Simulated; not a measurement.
# C2H9NSi: the cost of one run

Program: an electronic-structure code, Gaussian basis. Level of theory: PBE0-D4, def2-SVP first, then def2-TZVP. These are calculated values, not measurements.

114 further runs of the same task are left out: 114 set aside as unsound or not needed.

### 1 Where the work starts

The guess: 13 atoms, charge 0, spin multiplicity 1.

Atoms are counted from 1 here; the program's logs count them from 0.

Bond lengths: Si1–N3 1.658 Å, Si1–H6 1.471 Å, Si1–H7 1.470 Å, C2–H8 1.089 Å, C2–H9 1.087 Å, C2–H10 1.088 Å, N3–C4 1.445 Å, C4–H11 1.093 Å, C4–H12 1.093 Å, C4–H13 1.096 Å. Angles: N3–Si1–H6 126.2°, N3–Si1–H7 124.8°, H6–Si1–H7 103.8°, H8–C2–H9 104.4°, H8–C2–H10 110.0°, H9–C2–H10 105.0°, Si1–N3–C4 133.9°, N3–C4–H11 108.9°, N3–C4–H12 112.2°, N3–C4–H13 111.4°, H11–C4–H12 108.3°, H11–C4–H13 108.0°, H12–C4–H13 107.9°.

Geometry (Å):

```xyz
13

Si   -0.3930    0.1539    1.0362
C     0.1674    1.8773   -0.1810
N     0.0683   -0.6800   -0.3200
C     0.1459   -2.0829   -0.6562
H     0.2973    0.6036   -0.6743
H     0.3806    0.2844    2.2801
H    -1.7842    0.3550    1.4657
H    -0.4070    2.2293   -1.0362
H    -0.1963    2.4731    0.6526
H     1.2121    2.1585   -0.2923
H     0.0169   -2.1961   -1.7352
H    -0.6277   -2.6705   -0.1548
H     1.1197   -2.5056   -0.3848
```

Distances that are to change: C2–H5 1.37 Å, Si1–C2 2.18 Å, N3–H5 1.35 Å.

### 2 Constrained relaxation of the guess

Input file hold/in.yaml:

```yaml
crystal:
  periodic: [false, false, false]
  atoms:
    - {symbol: Si, position_ang: [-0.393000, 0.153900, 1.036200]}
    - {symbol: C, position_ang: [0.167400, 1.877300, -0.181000]}
    - {symbol: N, position_ang: [0.068300, -0.680000, -0.320000]}
    - {symbol: C, position_ang: [0.145900, -2.082900, -0.656200]}
    - {symbol: H, position_ang: [0.297300, 0.603600, -0.674300]}
    - {symbol: H, position_ang: [0.380600, 0.284400, 2.280100]}
    - {symbol: H, position_ang: [-1.784200, 0.355000, 1.465700]}
    - {symbol: H, position_ang: [-0.407000, 2.229300, -1.036200]}
    - {symbol: H, position_ang: [-0.196300, 2.473100, 0.652600]}
    - {symbol: H, position_ang: [1.212100, 2.158500, -0.292300]}
    - {symbol: H, position_ang: [0.016900, -2.196100, -1.735200]}
    - {symbol: H, position_ang: [-0.627700, -2.670500, -0.154800]}
    - {symbol: H, position_ang: [1.119700, -2.505600, -0.384800]}
basis:
  gaussian: {orbitals: def2-SVP}
hamiltonian: {xc: pbe0, dispersion: d4}
relax: {f_tol: 0.04, max_steps: 150, escape_saddle: false, constraints: [{distance: [1, 4]}, {distance: [0, 1]}, {distance: [2, 4]}]}
```

Run with:

```bash
$ dft run in.yaml --threads 4 --pin off --events-out ev --progress --plain --max-ram 9574MiB
```

**Question.** How long does this run take on 4 threads of AMD EPYC, shared host?

About 36 s.
